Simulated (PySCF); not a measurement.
# InSn (quartet) under other conditions, part 2 of 4

PySCF 2.14.0; each run moves one setting of the base script, with the edits that it forces. The steps go on from the part before.

## Step 4: Bond 3.939 Å

Variant 2 changes bond length: 3.151 Å → 3.939 Å.

input.py reads:

```python
from pyscf import gto, scf, mcscf

mol = gto.M(
    atom='In 0 0 0; Sn 0 0 3.939',
    basis='def2-svp',
    ecp={'In': 'def2-svp', 'Sn': 'def2-svp'},
    charge=0,
    spin=3,
    verbose=4,
)
mf = scf.ROHF(mol)
mf.kernel()
mc = mcscf.CASSCF(mf, 6, 5)
mc.kernel()
mc.analyze()
mf.dip_moment()
print('orbital energies (hartree):', mf.mo_energy[..., max(0, mol.nelec[1]-3):mol.nelec[0]+3].round(4))
```

Launch:

```sh
$ OMP_NUM_THREADS=1 python input.py
```

Log:

```text
[... 11 set-up lines left out, the same as in an earlier log ...]
[INPUT]  2 Sn     0.000000000000   0.000000000000   3.939000000000 AA    0.000000000000   0.000000000000   7.443631204662 Bohr   0.0
[... 1 set-up line left out, the same as in an earlier log ...]
nuclear repulsion = 62.0664817072963
[... 22 set-up lines left out, the same as in an earlier log ...]
init E= -357.551189654918
  HOMO = -0.83142545889621  LUMO = -0.64935083045751  gap/eV = 4.95450
cycle= 1 E= -401.781760148517  delta_E= -44.2  |g|= 1.64  |ddm|= 9.31
  HOMO = 0.00319402918233003  LUMO = 0.149162601514349  gap/eV = 3.97201
cycle= 2 E= -401.810598026191  delta_E= -0.0288  |g|= 0.885  |ddm|= 3.72
  HOMO = -0.162261887660664  LUMO = 0.0580187807094696  gap/eV = 5.99414
cycle= 3 E= -402.377356991447  delta_E= -0.567  |g|= 0.402  |ddm|= 2.52
  HOMO = -0.0462789064699678  LUMO = -0.0187238944717603  gap/eV = 0.74981
cycle= 4 E= -402.530286229941  delta_E= -0.153  |g|= 0.0922  |ddm|= 1.12
  HOMO = -0.0790149463483636  LUMO = 0.0109982893482172  gap/eV = 2.44938
cycle= 5 E= -402.548527399224  delta_E= -0.0182  |g|= 0.0534  |ddm|= 0.376
  HOMO = -0.0681287503547204  LUMO = -0.00414194083185391  gap/eV = 1.74117
cycle= 6 E= -402.553366416378  delta_E= -0.00484  |g|= 0.0279  |ddm|= 0.193
  HOMO = -0.0583524368747523  LUMO = -0.00941655030130233  gap/eV = 1.33161
cycle= 7 E= -402.555325593576  delta_E= -0.00196  |g|= 0.0197  |ddm|= 0.163
  HOMO = -0.0656406922003911  LUMO = -0.00346506682079148  gap/eV = 1.69188
cycle= 8 E= -402.556755550035  delta_E= -0.00143  |g|= 0.00929  |ddm|= 0.12
  HOMO = -0.0687445188182  LUMO = -0.000829402007708447  gap/eV = 1.84806
cycle= 9 E= -402.557399143214  delta_E= -0.000644  |g|= 0.00532  |ddm|= 0.0945
  HOMO = -0.0709060890404124  LUMO = 0.00121538754963374  gap/eV = 1.96253
cycle= 10 E= -402.557649350443  delta_E= -0.00025  |g|= 0.00186  |ddm|= 0.0701
  HOMO = -0.0711678248441673  LUMO = 0.0016263602626337  gap/eV = 1.98083
cycle= 11 E= -402.557662315748  delta_E= -1.3e-05  |g|= 0.000874  |ddm|= 0.0144
  HOMO = -0.0715196520698629  LUMO = 0.00183333381996891  gap/eV = 1.99604
cycle= 12 E= -402.557670298468  delta_E= -7.98e-06  |g|= 0.000217  |ddm|= 0.0114
  HOMO = -0.0716699027456595  LUMO = 0.00198196854569418  gap/eV = 2.00417
cycle= 13 E= -402.557670625896  delta_E= -3.27e-07  |g|= 5.23e-05  |ddm|= 0.0029
  HOMO = -0.0716634950314386  LUMO = 0.00198638659825912  gap/eV = 2.00412
cycle= 14 E= -402.557670632116  delta_E= -6.22e-09  |g|= 1.63e-05  |ddm|= 0.000406
  HOMO = -0.0716619920105772  LUMO = 0.00198452986771092  gap/eV = 2.00402
cycle= 15 E= -402.557670634192  delta_E= -2.08e-09  |g|= 5.19e-06  |ddm|= 0.000157
  HOMO = -0.0716608280135367  LUMO = 0.0019841342785567  gap/eV = 2.00398
cycle= 16 E= -402.557670634361  delta_E= -1.69e-10  |g|= 1.12e-06  |ddm|= 5.51e-05
  HOMO = -0.0716609172194227  LUMO = 0.00198390174736432  gap/eV = 2.00398
Extra cycle  E= -402.557670634365  delta_E= -3.64e-12  |g|= 5.89e-07  |ddm|= 4.39e-06
converged SCF energy = -402.557670634365

******** <class 'pyscf.mcscf.mc1step.CASSCF'> ********
CAS (4e+1e, 6o), ncore = 19, nvir = 27
max_cycle_macro = 50
max_cycle_micro = 4
conv_tol = 1e-07
conv_tol_grad = None
orbital rotation max_stepsize = 0.02
orbital rotation threshold for CI restart = 0.01
augmented hessian ah_max_cycle = 30
augmented hessian ah_conv_tol = 1e-12
augmented hessian ah_linear dependence = 1e-14
augmented hessian ah_level shift = 1e-08
augmented hessian ah_start_tol = 2.5
augmented hessian ah_start_cycle = 3
augmented hessian ah_grad_trust_region = 3
kf_trust_region = 3
kf_interval = 4
ci_response_space = 4
ci_grad_trust_region = 3
with_dep4 0
natorb = False
canonicalization = True
sorting_mo_energy = False
ao2mo_level = 2
internal_rotation = False
******** <class 'pyscf.fci.direct_spin1.FCISolver'> ********
max. cycles = 50
conv_tol = 1e-08
davidson only = False
linear dependence = 1e-12
level shift = 0.001
max iter space = 12
nroots = 1
pspace_size = 400
spin = None
CASCI E = -402.564688565446  S^2 = 3.7500000
Set conv_tol_grad to 0.000316228
macro iter   1 ( 21 JK    4 micro), CASSCF E = -402.575579481933  dE = -1.08909165e-02  S^2 = 3.7500000
               |grad[o]|=0.0131  |grad[c]|=0.014  |ddm|=0.0386  |maxRot[o]|=0.314
macro iter   2 ( 17 JK    4 micro), CASSCF E = -402.578750941143  dE = -3.17145921e-03  S^2 = 3.7500000
               |grad[o]|=0.0128  |grad[c]|=0.0055  |ddm|=0.0132  |maxRot[o]|=0.202
macro iter   3 (  9 JK    3 micro), CASSCF E = -402.578789221305  dE = -3.82801616e-05  S^2 = 3.7500000
               |grad[o]|=0.00228  |grad[c]|=0.000154  |ddm|=0.00547  |maxRot[o]|=0.0185
macro iter   4 (  4 JK    1 micro), CASSCF E = -402.578789510783  dE = -2.89478749e-07  S^2 = 3.7500000
               |grad[o]|=0.000159  |grad[c]|=7.88e-05  |ddm|=0.000424  |maxRot[o]|=0.00197
macro iter   5 (  3 JK    1 micro), CASSCF E = -402.578789527000  dE = -1.62168590e-08  S^2 = 3.7500000
               |grad[o]|=5.38e-05  |grad[c]|=3.42e-05  |ddm|=0.000207  |maxRot[o]|=0.000216
1-step CASSCF converged in   5 macro ( 54 JK  13 micro) steps
CASSCF canonicalization
Density matrix diagonal elements [1.9285584  0.99786944 1.00019444 1.00019444 0.03659163 0.03659163]
CASSCF energy = -402.578789527000
CASCI E = -402.578789527000  E(CI) = -3.44691070491433  S^2 = 3.7500000
Natural occ [1.92863222 1.00019877 1.00019877 0.99779562 0.03658731 0.03658731]
Natural orbital (expansion on meta-Lowdin AOs) in CAS space
               #1        #2        #3        #4        #5
0 In 4s          0.02398  -0.00000   0.00000  -0.00156  -0.00000
0 In 5s         -0.98989   0.00000  -0.00000  -0.02996  -0.00000
0 In 6s         -0.05914  -0.00000   0.00000  -0.04268  -0.00000
0 In 7s         -0.05378   0.00000  -0.00000   0.04147   0.00000
0 In 4px        -0.00386   0.00000  -0.00000   0.01323   0.00000
0 In 4py         0.00000  -0.01900  -0.00413   0.00000  -0.10081
0 In 4pz         0.00000   0.00413  -0.01900  -0.00000   0.05136
0 In 5px        -0.01226  -0.00000   0.00000   0.13834   0.00000
0 In 5py        -0.00000   0.00853   0.00185  -0.00000   0.03988
0 In 5pz        -0.00000  -0.00185   0.00853   0.00000  -0.02032
0 In 6px        -0.01313  -0.00000   0.00000   0.09486   0.00000
0 In 6py         0.00000  -0.15242  -0.03314   0.00000  -0.82051
0 In 6pz        -0.00000  -0.03314   0.15242   0.00000  -0.41805
0 In 7px        -0.04977  -0.00000   0.00000   0.75295   0.00000
0 In 7py         0.00000   0.08268   0.01798  -0.00000  -0.28882
0 In 7pz         0.00000  -0.01798   0.08268   0.00000   0.14715
0 In 4dxy        0.00000  -0.00600   0.02759   0.00000   0.02267
0 In 4dyz        0.06433   0.00000  -0.00000   0.03907   0.00000
0 In 4dz^2       0.00000  -0.02759  -0.00600   0.00000   0.04449
0 In 4dxz       -0.00000  -0.00000   0.00000  -0.00000  -0.00000
0 In 4dx2-y2    -0.00000   0.00000   0.00000   0.00000  -0.00000
0 In 5dxy       -0.00000  -0.00634   0.02918   0.00000   0.05642
0 In 5dyz        0.03231  -0.00000   0.00000  -0.05562  -0.00000
0 In 5dz^2      -0.00000   0.02918   0.00634  -0.00000  -0.11074
0 In 5dxz        0.00000   0.00000  -0.00000   0.00000   0.00000
0 In 5dx2-y2     0.00000  -0.00000   0.00000  -0.00000   0.00000
1 Sn 4s         -0.00005   0.00000   0.00000  -0.00226  -0.00000
1 Sn 5s          0.05390  -0.00000  -0.00000   0.03999   0.00000
1 Sn 6s          0.00817   0.00000  -0.00000  -0.08016  -0.00000
1 Sn 7s         -0.01449  -0.00000   0.00000   0.06525   0.00000
1 Sn 4px         0.03674   0.00000  -0.00000   0.03545   0.00000
1 Sn 4py        -0.00000   0.09386   0.02041  -0.00000  -0.00501
1 Sn 4pz         0.00000  -0.02041   0.09386   0.00000   0.00255
1 Sn 5px         0.00336   0.00000  -0.00000   0.09304   0.00000
1 Sn 5py         0.00000  -0.03896  -0.00847  -0.00000   0.00135
1 Sn 5pz         0.00000   0.00847  -0.03896  -0.00000  -0.00069
1 Sn 6px         0.01145   0.00000  -0.00000   0.05640   0.00000
1 Sn 6py         0.00000  -0.95464  -0.20757   0.00000   0.10383
1 Sn 6pz         0.00000  -0.20757   0.95464   0.00000   0.05290
1 Sn 7px        -0.01015  -0.00000   0.00000  -0.60355  -0.00000
1 Sn 7py        -0.00000   0.03070   0.00668  -0.00000   0.02046
1 Sn 7pz         0.00000  -0.00668   0.03070   0.00000  -0.01042
1 Sn 4dxy       -0.00000   0.00145  -0.00665  -0.00000   0.00275
1 Sn 4dyz       -0.01971   0.00000  -0.00000  -0.04515  -0.00000
1 Sn 4dz^2      -0.00000   0.00665   0.00145  -0.00000   0.00540
1 Sn 4dxz       -0.00000   0.00000  -0.00000  -0.00000  -0.00000
1 Sn 4dx2-y2     0.00000   0.00000   0.00000  -0.00000   0.00000
1 Sn 5dxy       -0.00000   0.00206  -0.00947  -0.00000   0.00006
1 Sn 5dyz       -0.00002  -0.00000   0.00000   0.06326   0.00000
1 Sn 5dz^2       0.00000  -0.00947  -0.00206   0.00000  -0.00013
1 Sn 5dxz        0.00000   0.00000  -0.00000  -0.00000   0.00000
1 Sn 5dx2-y2     0.00000   0.00000   0.00000   0.00000  -0.00000
               #6
0 In 4s         -0.00000
0 In 5s          0.00000
0 In 6s         -0.00000
0 In 7s          0.00000
0 In 4px        -0.00000
0 In 4py        -0.05136
0 In 4pz        -0.10081
0 In 5px        -0.00000
0 In 5py         0.02032
0 In 5pz         0.03988
0 In 6px        -0.00000
0 In 6py        -0.41805
0 In 6pz         0.82051
0 In 7px        -0.00000
0 In 7py        -0.14715
0 In 7pz        -0.28882
0 In 4dxy       -0.04449
0 In 4dyz        0.00000
0 In 4dz^2       0.02267
0 In 4dxz        0.00000
0 In 4dx2-y2    -0.00000
0 In 5dxy       -0.11074
0 In 5dyz       -0.00000
0 In 5dz^2      -0.05642
0 In 5dxz       -0.00000
0 In 5dx2-y2     0.00000
1 Sn 4s          0.00000
1 Sn 5s         -0.00000
1 Sn 6s          0.00000
1 Sn 7s         -0.00000
1 Sn 4px        -0.00000
1 Sn 4py        -0.00255
1 Sn 4pz        -0.00501
1 Sn 5px         0.00000
1 Sn 5py         0.00069
1 Sn 5pz         0.00135
1 Sn 6px         0.00000
1 Sn 6py         0.05290
1 Sn 6pz        -0.10383
1 Sn 7px         0.00000
1 Sn 7py         0.01042
1 Sn 7pz         0.02046
1 Sn 4dxy       -0.00540
1 Sn 4dyz        0.00000
1 Sn 4dz^2       0.00275
1 Sn 4dxz        0.00000
1 Sn 4dx2-y2    -0.00000
1 Sn 5dxy       -0.00013
1 Sn 5dyz       -0.00000
1 Sn 5dz^2      -0.00006
1 Sn 5dxz       -0.00000
1 Sn 5dx2-y2    -0.00000
<mo_coeff-mcscf|mo_coeff-hf>  1      1        1.00000000
<mo_coeff-mcscf|mo_coeff-hf>  2      2        0.99999986
<mo_coeff-mcscf|mo_coeff-hf>  3      3        1.00000000
<mo_coeff-mcscf|mo_coeff-hf>  4      5        0.99186601
<mo_coeff-mcscf|mo_coeff-hf>  5      4        0.99186601
<mo_coeff-mcscf|mo_coeff-hf>  6      7        0.99995348
<mo_coeff-mcscf|mo_coeff-hf>  7      6        0.99995348
<mo_coeff-mcscf|mo_coeff-hf>  8      8        0.99999969
<mo_coeff-mcscf|mo_coeff-hf>  9      9        0.99999952
<mo_coeff-mcscf|mo_coeff-hf>  10     11       0.98261493
<mo_coeff-mcscf|mo_coeff-hf>  11     10       0.98261493
<mo_coeff-mcscf|mo_coeff-hf>  12     12       0.98695109
<mo_coeff-mcscf|mo_coeff-hf>  13     13       0.98695109
<mo_coeff-mcscf|mo_coeff-hf>  14     14       0.82081645
<mo_coeff-mcscf|mo_coeff-hf>  14     15      -0.57119204
<mo_coeff-mcscf|mo_coeff-hf>  15     14       0.57119204
<mo_coeff-mcscf|mo_coeff-hf>  15     15       0.82081645
<mo_coeff-mcscf|mo_coeff-hf>  16     16       0.99963472
<mo_coeff-mcscf|mo_coeff-hf>  17     17       0.99963472
<mo_coeff-mcscf|mo_coeff-hf>  18     18       0.99712337
<mo_coeff-mcscf|mo_coeff-hf>  19     19       0.95005306
<mo_coeff-mcscf|mo_coeff-hf>  20     20       0.94728213
<mo_coeff-mcscf|mo_coeff-hf>  21     21       0.99966516
<mo_coeff-mcscf|mo_coeff-hf>  22     22       0.99999922
<mo_coeff-mcscf|mo_coeff-hf>  23     23       0.99999922
<mo_coeff-mcscf|mo_coeff-hf>  24     24       0.85860805
<mo_coeff-mcscf|mo_coeff-hf>  24     28       0.49555111
<mo_coeff-mcscf|mo_coeff-hf>  25     25       0.85860805
<mo_coeff-mcscf|mo_coeff-hf>  25     29       0.49555111
<mo_coeff-mcscf|mo_coeff-hf>  26     26       0.99967056
<mo_coeff-mcscf|mo_coeff-hf>  27     24      -0.47950720
<mo_coeff-mcscf|mo_coeff-hf>  27     28       0.83168962
<mo_coeff-mcscf|mo_coeff-hf>  28     25      -0.47950720
<mo_coeff-mcscf|mo_coeff-hf>  28     29       0.83168962
<mo_coeff-mcscf|mo_coeff-hf>  29     27       0.99972391
<mo_coeff-mcscf|mo_coeff-hf>  30     30       0.99965539
<mo_coeff-mcscf|mo_coeff-hf>  31     31       0.99985122
<mo_coeff-mcscf|mo_coeff-hf>  32     32       0.77745120
<mo_coeff-mcscf|mo_coeff-hf>  32     33      -0.62591536
<mo_coeff-mcscf|mo_coeff-hf>  33     32       0.62591536
<mo_coeff-mcscf|mo_coeff-hf>  33     33       0.77745120
<mo_coeff-mcscf|mo_coeff-hf>  34     34       0.99969305
<mo_coeff-mcscf|mo_coeff-hf>  35     35       0.95333700
<mo_coeff-mcscf|mo_coeff-hf>  36     36       0.95333700
<mo_coeff-mcscf|mo_coeff-hf>  37     38       0.98870842
<mo_coeff-mcscf|mo_coeff-hf>  38     37       0.98870842
<mo_coeff-mcscf|mo_coeff-hf>  39     39       0.99961340
<mo_coeff-mcscf|mo_coeff-hf>  40     40       0.96262751
<mo_coeff-mcscf|mo_coeff-hf>  41     41       0.96262751
<mo_coeff-mcscf|mo_coeff-hf>  42     42       0.99711949
<mo_coeff-mcscf|mo_coeff-hf>  43     43       0.99711949
<mo_coeff-mcscf|mo_coeff-hf>  44     44       0.99996224
<mo_coeff-mcscf|mo_coeff-hf>  45     45       0.95678067
<mo_coeff-mcscf|mo_coeff-hf>  46     46       0.95678067
<mo_coeff-mcscf|mo_coeff-hf>  47     47       0.99999999
<mo_coeff-mcscf|mo_coeff-hf>  48     48       0.99958931
<mo_coeff-mcscf|mo_coeff-hf>  49     49       0.99958931
<mo_coeff-mcscf|mo_coeff-hf>  50     50       0.99999999
<mo_coeff-mcscf|mo_coeff-hf>  51     51       1.00000000
<mo_coeff-mcscf|mo_coeff-hf>  52     52       1.00000000
** Largest CI components **
  [alpha occ-orbitals] [beta occ-orbitals]            CI coefficient
  [0 1 2 3]            [0]                            -0.981163722314
  [1 2 3 4]            [4]                            -0.129513097471
  [1 2 3 5]            [5]                            -0.129513097471
 ** Mulliken pop on meta-lowdin orthogonal AOs  **
 ** Mulliken pop  **
pop of  0 In 4s           1.81799
pop of  0 In 5s           1.90778
pop of  0 In 6s           0.08711
pop of  0 In 7s           0.11375
pop of  0 In 4px          0.01985
pop of  0 In 4py          0.35135
pop of  0 In 4pz          0.35135
pop of  0 In 5px          1.83911
pop of  0 In 5py          1.64953
pop of  0 In 5pz          1.64953
pop of  0 In 6px          0.11666
pop of  0 In 6py          0.05581
pop of  0 In 6pz          0.05581
pop of  0 In 7px          0.63396
pop of  0 In 7py          0.01184
pop of  0 In 7pz          0.01184
pop of  0 In 4dxy         1.74157
pop of  0 In 4dyz         1.74262
pop of  0 In 4dz^2        1.74157
pop of  0 In 4dxz         1.74094
pop of  0 In 4dx2-y2      1.99920
pop of  0 In 5dxy         0.25923
pop of  0 In 5dyz         0.25470
pop of  0 In 5dz^2        0.25923
pop of  0 In 5dxz         0.25906
pop of  0 In 5dx2-y2      0.00080
pop of  1 Sn 4s           1.79173
pop of  1 Sn 5s           1.97481
pop of  1 Sn 6s           0.09180
pop of  1 Sn 7s           0.14982
pop of  1 Sn 4px          0.02854
pop of  1 Sn 4py          0.40186
pop of  1 Sn 4pz          0.40186
pop of  1 Sn 5px          1.77784
pop of  1 Sn 5py          1.60870
pop of  1 Sn 5pz          1.60870
pop of  1 Sn 6px          0.15001
pop of  1 Sn 6py          0.95569
pop of  1 Sn 6pz          0.95569
pop of  1 Sn 7px          0.42654
pop of  1 Sn 7py          0.00221
pop of  1 Sn 7pz          0.00221
pop of  1 Sn 4dxy         1.76040
pop of  1 Sn 4dyz         1.76370
pop of  1 Sn 4dz^2        1.76040
pop of  1 Sn 4dxz         1.75993
pop of  1 Sn 4dx2-y2      1.99889
pop of  1 Sn 5dxy         0.23858
pop of  1 Sn 5dyz         0.23811
pop of  1 Sn 5dz^2        0.23858
pop of  1 Sn 5dxz         0.24007
pop of  1 Sn 5dx2-y2      0.00111
 ** Mulliken atomic charges  **
charge of    0In =      0.32781
charge of    1Sn =     -0.32781
Mulliken spin population analysis on meta-Lowdin AOs:
 ** Mulliken pop on meta-lowdin orthogonal AOs  **
 ** Mulliken pop  **
pop of  0 In 4s           0.00000
pop of  0 In 5s           0.00466
pop of  0 In 6s           0.00192
pop of  0 In 7s           0.00164
pop of  0 In 4px          0.00017
pop of  0 In 4py          0.00036
pop of  0 In 4pz          0.00036
pop of  0 In 5px          0.01902
pop of  0 In 5py          0.00007
pop of  0 In 5pz          0.00007
pop of  0 In 6px          0.00893
pop of  0 In 6py          0.02332
pop of  0 In 6pz          0.02332
pop of  0 In 7px          0.56401
pop of  0 In 7py          0.00746
pop of  0 In 7pz          0.00746
pop of  0 In 4dxy         0.00081
pop of  0 In 4dyz         0.00163
pop of  0 In 4dz^2        0.00081
pop of  0 In 4dxz         0.00000
pop of  0 In 4dx2-y2      0.00000
pop of  0 In 5dxy         0.00093
pop of  0 In 5dyz         0.00302
pop of  0 In 5dz^2        0.00093
pop of  0 In 5dxz        -0.00000
pop of  0 In 5dx2-y2      0.00000
pop of  1 Sn 4s           0.00001
pop of  1 Sn 5s           0.00168
pop of  1 Sn 6s           0.00638
pop of  1 Sn 7s           0.00421
pop of  1 Sn 4px          0.00130
pop of  1 Sn 4py          0.00923
pop of  1 Sn 4pz          0.00923
pop of  1 Sn 5px          0.00864
pop of  1 Sn 5py          0.00159
pop of  1 Sn 5pz          0.00159
pop of  1 Sn 6px          0.00320
pop of  1 Sn 6py          0.95510
pop of  1 Sn 6pz          0.95510
pop of  1 Sn 7px          0.36351
pop of  1 Sn 7py          0.00098
pop of  1 Sn 7pz          0.00098
pop of  1 Sn 4dxy         0.00005
pop of  1 Sn 4dyz         0.00207
pop of  1 Sn 4dz^2        0.00005
pop of  1 Sn 4dxz        -0.00000
pop of  1 Sn 4dx2-y2      0.00000
pop of  1 Sn 5dxy         0.00009
pop of  1 Sn 5dyz         0.00399
pop of  1 Sn 5dz^2        0.00009
pop of  1 Sn 5dxz        -0.00000
pop of  1 Sn 5dx2-y2      0.00000
 ** Mulliken atomic charges  **
charge of    0In =     20.32907
charge of    1Sn =     19.67093
spop of 0 In 4s         0.00000
spop of 0 In 5s         0.00466
spop of 0 In 6s         0.00192
spop of 0 In 7s         0.00164
spop of 0 In 4px        0.00017
spop of 0 In 4py        0.00036
spop of 0 In 4pz        0.00036
spop of 0 In 5px        0.01902
spop of 0 In 5py        0.00007
spop of 0 In 5pz        0.00007
spop of 0 In 6px        0.00893
spop of 0 In 6py        0.02332
spop of 0 In 6pz        0.02332
spop of 0 In 7px        0.56401
spop of 0 In 7py        0.00746
spop of 0 In 7pz        0.00746
spop of 0 In 4dxy       0.00081
spop of 0 In 4dyz       0.00163
spop of 0 In 4dz^2      0.00081
spop of 0 In 4dxz       0.00000
spop of 0 In 4dx2-y2    0.00000
spop of 0 In 5dxy       0.00093
spop of 0 In 5dyz       0.00302
spop of 0 In 5dz^2      0.00093
spop of 0 In 5dxz      -0.00000
spop of 0 In 5dx2-y2    0.00000
spop of 1 Sn 4s         0.00001
spop of 1 Sn 5s         0.00168
spop of 1 Sn 6s         0.00638
spop of 1 Sn 7s         0.00421
spop of 1 Sn 4px        0.00130
spop of 1 Sn 4py        0.00923
spop of 1 Sn 4pz        0.00923
spop of 1 Sn 5px        0.00864
spop of 1 Sn 5py        0.00159
spop of 1 Sn 5pz        0.00159
spop of 1 Sn 6px        0.00320
spop of 1 Sn 6py        0.95510
spop of 1 Sn 6pz        0.95510
spop of 1 Sn 7px        0.36351
spop of 1 Sn 7py        0.00098
spop of 1 Sn 7pz        0.00098
spop of 1 Sn 4dxy       0.00005
spop of 1 Sn 4dyz       0.00207
spop of 1 Sn 4dz^2      0.00005
spop of 1 Sn 4dxz      -0.00000
spop of 1 Sn 4dx2-y2    0.00000
spop of 1 Sn 5dxy       0.00009
spop of 1 Sn 5dyz       0.00399
spop of 1 Sn 5dz^2      0.00009
spop of 1 Sn 5dxz      -0.00000
spop of 1 Sn 5dx2-y2    0.00000
Mulliken atomic spins:
spin of  0In =      0.67093
spin of  1Sn =      2.32907
Dipole moment(X, Y, Z, Debye):  0.00000, -0.00000, -5.15695
orbital energies (hartree): [-1.051  -0.4777 -0.4248 -0.1034 -0.0717 -0.0717  0.002   0.002   0.0575]
```

It took 2.9 s on 1 thread of Arm Neoverse V2, shared host.

Result: E(SCF) = -402.557671 Eh (+0.6242 eV from the base), E(CAS) − E(SCF) = -0.02112 Eh, μ = 5.16 D (of the SCF density).

Natural occupations of the active orbitals: 1.93, 1.00, 1.00, 1.00, 0.04, 0.04. All lie within 0.1 of a whole number.

(Continued in part 3 of 4.)
